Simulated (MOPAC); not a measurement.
**AlBH2SO (SMILES S[B]1[O][AlH]1): PM6-D3H4 (COSMO methanol)**

Aim: the vertical electron affinity of AlBH2SO at PM6-D3H4 (COSMO methanol), from 2 runs. 

Program for the calculation: MOPAC 23.2.5.

6 further runs of the same task are left out: 3 that didn't finish, 3 set aside as unsound or not needed.

## (1) Starting point

AlBH2SO: 6 atoms, total charge 0, spin state singlet. SMILES: `S[B]1[O][AlH]1`. Geometry: a GFN2-xTB relaxation, a rough one for these elements and not checked as a minimum. This is one conformer, not always the lowest.

Bond lengths: S1–B2 1.779 Å, B2–O3 1.290 Å, B2–Al4 2.001 Å, O3–Al4 1.863 Å, S1–H5 1.334 Å, Al4–H6 1.539 Å. Angles: S1–B2–O3 138.1°, S1–B2–Al4 157.1°, O3–B2–Al4 64.8°, B2–O3–Al4 76.4°, B2–Al4–O3 38.8°, B2–S1–H5 97.1°, B2–Al4–H6 133.4°, O3–Al4–H6 94.5°.

## (2) The charge distribution at PM6-D3H4 (COSMO methanol)

The input, mol.xyz:

```xyz
6
AlBH2OS properties
S     -0.727190    -0.048170    -2.055390
B      0.005670    -0.126410    -0.435740
O      1.014870    -0.691750     0.136290
Al     0.208910     0.266320     1.515670
H     -1.736620     0.765030    -1.740120
H      1.234360    -0.165020     2.579290
```

The input, job.mop:

```
PM6-D3H4 BONDS DENSITY BONDS 1SCF EPS=32.6 PRTINT SINGLET AUX(PRECISION=6) T=10M THREADS=1
AlBH2OS properties

S    0.000000  1    0.000000  1    0.000000  1     0   0   0
B    1.779458  1    0.000000  1    0.000000  1     1   0   0
O    1.290470  1  138.142338  1    0.000000  1     2   1   0
Al   1.862836  1   76.382901  1  180.002412  1     3   2   1
H    1.334031  1   97.084360  1  180.098049  1     1   2   3
H    1.539120  1   94.549279  1  180.296850  1     4   3   2
```

The run is started by

```
$ obabel mol.xyz -omopin -xk "PM6-D3H4 BONDS DENSITY BONDS 1SCF EPS=32.6 PRTINT SINGLET AUX(PRECISION=6) T=10M THREADS=1" -O job.mop
$ mopac job.mop
```

job.out:

```text
MOPAC v23.2.5
PM6-D3H4 CALCULATION RESULTS

 *  PM6-D3H4   - CORRECT DISPERSION AND HYDROGEN BOND TERMS USING THE D3H4 METHOD
 *  SINGLET    - SPIN STATE DEFINED AS A SINGLET
 *  EPS=32.6   - USE COSMO IMPLICIT SOLVATION MODEL
 *  1SCF       - DO 1 SCF AND THEN STOP
 *  THREADS=1  - MULTI-THREADING NOT USED
 *  PRTINT     - INTERATOMIC DISTANCES TO BE PRINTED
 *  AUX        - OUTPUT AUXILIARY INFORMATION
 *  DENSITY    - FINAL DENSITY MATRIX TO BE PRINTED
 *  BONDS      - FINAL BOND-ORDER MATRIX TO BE PRINTED
PM6-D3H4 BONDS DENSITY BONDS 1SCF EPS=32.6 PRTINT SINGLET AUX(PRECISION=6) T=10M THREADS=1
 AlBH2OS properties

  ATOM    CHEMICAL      BOND LENGTH      BOND ANGLE     TWIST ANGLE
 NUMBER    SYMBOL       (ANGSTROMS)      (DEGREES)       (DEGREES)
   (I)                     NA:I           NB:NA:I       NC:NB:NA:I       NA    NB    NC
     1       S          0.00000000  *    0.0000000  *    0.0000000  *     0     0     0
     2       B          1.77945800  *    0.0000000  *    0.0000000  *     1     0     0
     3       O          1.29047000  *  138.1423380  *    0.0000000  *     2     1     0
     4      Al          1.86283600  *   76.3829010  * -179.9975880  *     3     2     1
     5       H          1.33403100  *   97.0843600  * -179.9019510  *     1     2     3
     6       H          1.53912000  *   94.5492790  * -179.7031500  *     4     3     2

          CARTESIAN COORDINATES

    NO.       ATOM           X           Y           Z

     1         S          0.0000      0.0000      0.0000
     2         B          1.7795      0.0000      0.0000
     3         O          2.7406      0.8611      0.0000
     4        Al          3.6221     -0.7800     -0.0001
     5         H         -0.1645     -1.3238      0.0023
     6         H          5.0314     -0.1616      0.0079

           Empirical Formula: H2 O S B Al  =     6 atoms

      MOLECULAR POINT GROUP   :   Cs

 SINGLET STATE CALCULATION

      RHF CALCULATION, NO. OF DOUBLY OCCUPIED LEVELS = 10

            INTERATOMIC DISTANCES

                  S  1       B  2       O  3      Al  4       H  5       H  6
 ------------------------------------------------------------------------------
     S    1   0.000000
     B    2   1.779458   0.000000
     O    3   2.872704   1.290470   0.000000
    Al    4   3.705085   2.000886   1.862836   0.000000
     H    5   1.334031   2.351945   3.635082   3.825437   0.000000
     H    6   5.034043   3.256006   2.508759   1.539120   5.324380   0.000000

 -------------------------------------------------------------------------------
 PM6-D3H4 BONDS DENSITY BONDS 1SCF EPS=32.6 PRTINT SINGLET AUX(PRECISION=6) T=10M THREADS=1
 AlBH2OS properties

     1SCF WAS SPECIFIED, SO BFGS WAS NOT USED
     SCF FIELD WAS ACHIEVED

                              PM6-D3H4 CALCULATION

          FINAL HEAT OF FORMATION =        -26.09565 KCAL/MOL =    -109.18421 KJ/MOL
          VAN DER WAALS AREA      =        122.66 SQUARE ANGSTROMS

          DIELECTRIC ENERGY       =         -0.47599 EV
          COSMO AREA              =        122.66 SQUARE ANGSTROMS
          COSMO VOLUME            =        111.61 CUBIC ANGSTROMS

          IONIZATION POTENTIAL    =          8.402264 EV
          HOMO LUMO ENERGIES (EV) =         -8.402 -0.871
          NO. OF FILLED LEVELS    =         10
          MOLECULAR WEIGHT        =         87.8667         POINT GROUP:  Cs

          MOLECULAR DIMENSIONS (Angstroms)

            Atom       Atom       Distance
            H     6    H     5     5.32438
           Al     4    O     3     1.79394
            H     6    O     3     0.00624

          SCF CALCULATIONS        =          2

          WALL-CLOCK TIME         =      0.020 SECONDS
          COMPUTATION TIME        =      0.020 SECONDS

  ATOM    CHEMICAL      BOND LENGTH      BOND ANGLE     TWIST ANGLE
 NUMBER    SYMBOL       (ANGSTROMS)      (DEGREES)       (DEGREES)
   (I)                     NA:I           NB:NA:I       NC:NB:NA:I       NA    NB    NC
     1       S          0.00000000  *    0.0000000  *    0.0000000  *     0     0     0
     2       B          1.77945800  *    0.0000000  *    0.0000000  *     1     0     0
     3       O          1.29047000  *  138.1423380  *    0.0000000  *     2     1     0
     4      Al          1.86283600  *   76.3829010  * -179.9975880  *     3     2     1
     5       H          1.33403100  *   97.0843600  * -179.9019510  *     1     2     3
     6       H          1.53912000  *   94.5492790  * -179.7031500  *     4     3     2

                             CARTESIAN COORDINATES

   1    S        0.000000000     0.000000000     0.000000000
   2    B        1.779458000     0.000000000     0.000000000
   3    O        2.740606288     0.861107885     0.000000000
   4   Al        3.622052915    -0.779992296    -0.000076216
   5    H       -0.164526838    -1.323844589     0.002265468
   6    H        5.031443701    -0.161570823     0.007852621

            INTERATOMIC DISTANCES

                  S  1       B  2       O  3      Al  4       H  5       H  6
 ------------------------------------------------------------------------------
     S    1   0.000000
     B    2   1.779458   0.000000
     O    3   2.872704   1.290470   0.000000
    Al    4   3.705085   2.000886   1.862836   0.000000
     H    5   1.334031   2.351945   3.635082   3.825437   0.000000
     H    6   5.034043   3.256006   2.508759   1.539120   5.324380   0.000000

           Empirical Formula: H2 O S B Al  =     6 atoms

      MOLECULAR POINT GROUP   :   Cs

                  EIGENVALUES
 -30.53085 -29.86030 -17.04888 -16.71764 -14.02436 -13.56229 -12.43957 -11.89931
  -9.79965  -8.40226  -0.87051   0.56537   0.64623   1.15009   1.30740   1.87075
   2.00392   2.37223   2.54284   3.36179   3.84631   4.66852   5.98337 107.79520
 107.89824 107.97756 108.96474 109.43021

              NET ATOMIC CHARGES AND DIPOLE CONTRIBUTIONS

  ATOM NO.   TYPE          CHARGE      No. of ELECS.   s-Pop       p-Pop       d-Pop
    1          S          -0.330281        6.3303     1.90874     4.28766     0.13388
    2          B           0.240239        2.7598     1.03484     1.72492
    3          O          -0.518119        6.5181     1.78955     4.72857
    4         Al           0.372329        2.6277     1.26573     1.33341     0.02853
    5          H           0.276669        0.7233     0.72333
    6          H          -0.040837        1.0408     1.04084
 DIPOLE           X         Y         Z       TOTAL
 POINT-CHG.     0.505    -5.265     0.001     5.290
 HYBRID         0.141     1.324    -0.005     1.331
 SUM            0.646    -3.942    -0.004     3.995

                     DENSITY MATRIX IS

               S  S  1   PX  S  1   PY  S  1   PZ  S  1   X2  S  1   XZ  S  1
 ------------------------------------------------------------------------------
  S  S    1   1.908738
 PX  S    1  -0.148836   1.143842
 PY  S    1   0.166099  -0.079137   1.234285
 PZ  S    1  -0.000219   0.000368   0.001100   1.909532
 X2  S    1   0.022843   0.162148   0.249727  -0.000272   0.081065
 XZ  S    1   0.000001   0.000046   0.000161   0.050583   0.000029   0.002286
 Z2  S    1   0.069055  -0.109204   0.185385   0.000035   0.023311   0.000018
 YZ  S    1   0.000160  -0.000016   0.000747  -0.094259   0.000190  -0.002402
 XY  S    1  -0.001391  -0.035571  -0.054265   0.000085  -0.020563  -0.000008
  S  B    2   0.107096   0.645727  -0.032964  -0.000143   0.109191   0.000023
 PX  B    2  -0.200314  -0.628195   0.004642   0.000094  -0.097963  -0.000020
 PY  B    2   0.037217  -0.047281   0.146488   0.000150  -0.012059  -0.000004
 PZ  B    2  -0.000086   0.000059   0.000297   0.365350  -0.000012   0.027209
  S  O    3   0.014946   0.027569  -0.021218  -0.000034  -0.005307  -0.000002
 PX  O    3   0.037085   0.123554   0.011208   0.000076   0.040171   0.000030
 PY  O    3  -0.027309  -0.007937  -0.010470   0.000029   0.026909   0.000001
 PZ  O    3   0.000057  -0.000284  -0.000113  -0.165958   0.000062   0.034638
  S Al    4   0.019645  -0.160325   0.047263   0.000246   0.013385  -0.000009
 PX Al    4  -0.010105   0.076409  -0.012576  -0.000061  -0.016463  -0.000028
 PY Al    4   0.007918   0.180363  -0.025950  -0.000123  -0.002726  -0.000004
 PZ Al    4  -0.000092   0.000617  -0.000243   0.001479  -0.000057   0.007521
 X2 Al    4   0.009143   0.021091  -0.013366  -0.000012   0.001278  -0.000002
 XZ Al    4  -0.000001   0.000049  -0.000019  -0.016717  -0.000002  -0.001807
 Z2 Al    4  -0.008409  -0.019774   0.006234   0.000006  -0.001371   0.000000
 YZ Al    4  -0.000001   0.000008  -0.000004   0.000262   0.000000   0.001707
 XY Al    4  -0.006032  -0.004688  -0.006617  -0.000004  -0.001496  -0.000002
  S  H    5   0.251145  -0.088820  -0.885642   0.001400  -0.202153  -0.000067
  S  H    6  -0.004672   0.093140  -0.025320  -0.000147  -0.007348  -0.000023

              Z2  S  1   YZ  S  1   XY  S  1    S  B  2   PX  B  2   PY  B  2
 ------------------------------------------------------------------------------
 Z2  S    1   0.037188
 YZ  S    1   0.000117   0.004663
 XY  S    1  -0.006161  -0.000050   0.008682
  S  B    2  -0.053137   0.000050  -0.038524   1.034843
 PX  B    2   0.053103  -0.000029   0.015690  -0.035908   0.673224
 PY  B    2   0.009980  -0.000006   0.047686  -0.126206   0.006755   0.657034
 PZ  B    2   0.000025  -0.016278  -0.000001  -0.000001   0.000001  -0.000000
  S  O    3  -0.003013  -0.000013   0.002932   0.191976   0.285495   0.327589
 PX  O    3   0.011245   0.000087  -0.045091  -0.405371  -0.159370  -0.556397
 PY  O    3  -0.002061   0.000036  -0.026486  -0.224795  -0.380503  -0.144313
 PZ  O    3   0.000037   0.012104  -0.000064   0.000262   0.000159  -0.000435
  S Al    4   0.031844   0.000079  -0.037947   0.379819   0.354750  -0.433818
 PX Al    4  -0.019769  -0.000070   0.036322  -0.334085  -0.244948   0.366118
 PY Al    4  -0.020068  -0.000044   0.021015  -0.132653  -0.039319   0.207893
 PZ Al    4  -0.000123   0.000676   0.000135  -0.000577  -0.000574   0.001328
 X2 Al    4  -0.003841  -0.000007  -0.000438   0.050525  -0.005929  -0.010281
 XZ Al    4  -0.000009   0.000688   0.000010  -0.000029  -0.000022   0.000091
 Z2 Al    4   0.002069   0.000002   0.000354  -0.031332  -0.013256  -0.003539
 YZ Al    4  -0.000002   0.000157   0.000002   0.000002  -0.000004   0.000028
 XY Al    4  -0.000880  -0.000004   0.000108  -0.047467  -0.036530  -0.018691
  S  H    5  -0.115561  -0.000648   0.047567  -0.023595   0.024163  -0.058718
  S  H    6  -0.016916  -0.000044   0.020115  -0.065499  -0.056854   0.178065

              PZ  B  2    S  O  3   PX  O  3   PY  O  3   PZ  O  3    S Al  4
 ------------------------------------------------------------------------------
 PZ  B    2   0.394660
  S  O    3  -0.000005   1.789546
 PX  O    3   0.000050   0.174585   1.533050
 PY  O    3  -0.000058   0.250333  -0.041969   1.570985
 PZ  O    3   0.691364   0.000036   0.000052   0.000178   1.624538
  S Al    4  -0.000325   0.006412   0.101315   0.043937  -0.000303   1.265727
 PX Al    4  -0.000184  -0.065136  -0.102368   0.157217  -0.000618   0.006325
 PY Al    4  -0.000014   0.197604   0.367157  -0.598324  -0.000325  -0.247052
 PZ Al    4   0.138880  -0.000089  -0.000280  -0.000706   0.308475   0.000477
 X2 Al    4  -0.000003  -0.060449  -0.060494  -0.003267   0.000024   0.057511
 XZ Al    4  -0.028471  -0.000007   0.000002  -0.000025  -0.054819   0.000404
 Z2 Al    4  -0.000003  -0.052632  -0.016160   0.030196  -0.000013  -0.041133
 YZ Al    4   0.031553  -0.000007  -0.000021   0.000015   0.070122   0.000165
 XY Al    4  -0.000007  -0.077444   0.019108   0.057890  -0.000007   0.024282
  S  H    5   0.000164   0.018318  -0.062456  -0.010416  -0.000164  -0.037304
  S  H    6  -0.000085  -0.015041  -0.006262  -0.045132  -0.000150   0.599860

              PX Al  4   PY Al  4   PZ Al  4   X2 Al  4   XZ Al  4   Z2 Al  4
 ------------------------------------------------------------------------------
 PX Al    4   0.749665
 PY Al    4   0.203772   0.524583
 PZ Al    4   0.002704   0.001260   0.059162
 X2 Al    4   0.013836  -0.026980   0.000089   0.008400
 XZ Al    4   0.000434   0.000114  -0.010797   0.000024   0.002113
 Z2 Al    4  -0.010438  -0.023309  -0.000110  -0.000755  -0.000023   0.004771
 YZ Al    4   0.000170   0.000022   0.013445   0.000014  -0.002454  -0.000011
 XY Al    4   0.053089  -0.016547   0.000148   0.003053   0.000031   0.002213
  S  H    5   0.023312   0.010749   0.000183   0.010428  -0.000001  -0.004181
  S  H    6   0.734116   0.203556   0.003219   0.040529   0.000618  -0.039148

              YZ Al  4   XY Al  4    S  H  5    S  H  6
 ------------------------------------------------------
 YZ Al    4   0.003056
 XY Al    4   0.000015   0.010194
  S  H    5   0.000002   0.003695   0.723331
  S  H    6   0.000276   0.053079   0.022835   1.040837

          ATOMIC ORBITAL ELECTRON POPULATIONS

     Atom    s        px        py        pz      x^2-y^2     xz        z^2       yz        xy
    1  S   1.90874   1.14384   1.23428   1.90953   0.08106   0.00229   0.03719   0.00466   0.00868
    2  B   1.03484   0.67322   0.65703   0.39466
    3  O   1.78955   1.53305   1.57098   1.62454
    4 Al   1.26573   0.74966   0.52458   0.05916   0.00840   0.00211   0.00477   0.00306   0.01019
    5  H   0.72333
    6  H   1.04084

          BONDING CONTRIBUTION OF EACH M.O.

  1.2748  0.6926  1.0497  1.3944  1.2864  1.7061  1.7128  1.2086  0.2453  1.6022
 -1.9688 -0.9962 -0.3758 -0.9365 -0.2743 -0.1351 -0.0001 -0.2449 -0.8969 -1.2471
 -1.6961 -1.4725 -1.8335 -0.0163 -0.0136 -0.0030 -0.0211 -0.0412

            (VALENCIES)   BOND ORDERS

     1  S     (2.105)     2  B 1.055     5  H 0.912     4 Al 0.075     3  O 0.053     6  H 0.010

     2  B     (3.373)     3  O 1.419     1  S 1.055     4 Al 0.855     6  H 0.039

     3  O     (2.187)     2  B 1.419     4 Al 0.708     1  S 0.053

     4 Al     (2.586)     6  H 0.946     2  B 0.855     3  O 0.708     1  S 0.075

     5  H     (0.923)     1  S 0.912

     6  H     (0.998)     4 Al 0.946     2  B 0.039     1  S 0.010

 *                    *
 * JOB ENDED NORMALLY *
 *                    *

 TOTAL JOB TIME:             0.03 SECONDS

 == MOPAC DONE ==
```

It took 0.04 s on 1 thread of Arm Neoverse N1, shared host.

Atomic charges (e):

```
atom  program's own
  S1         -0.330
  B2         +0.240
  O3         -0.518
 Al4         +0.372
  H5         +0.277
  H6         -0.041
```

[end of part 1 of 2]
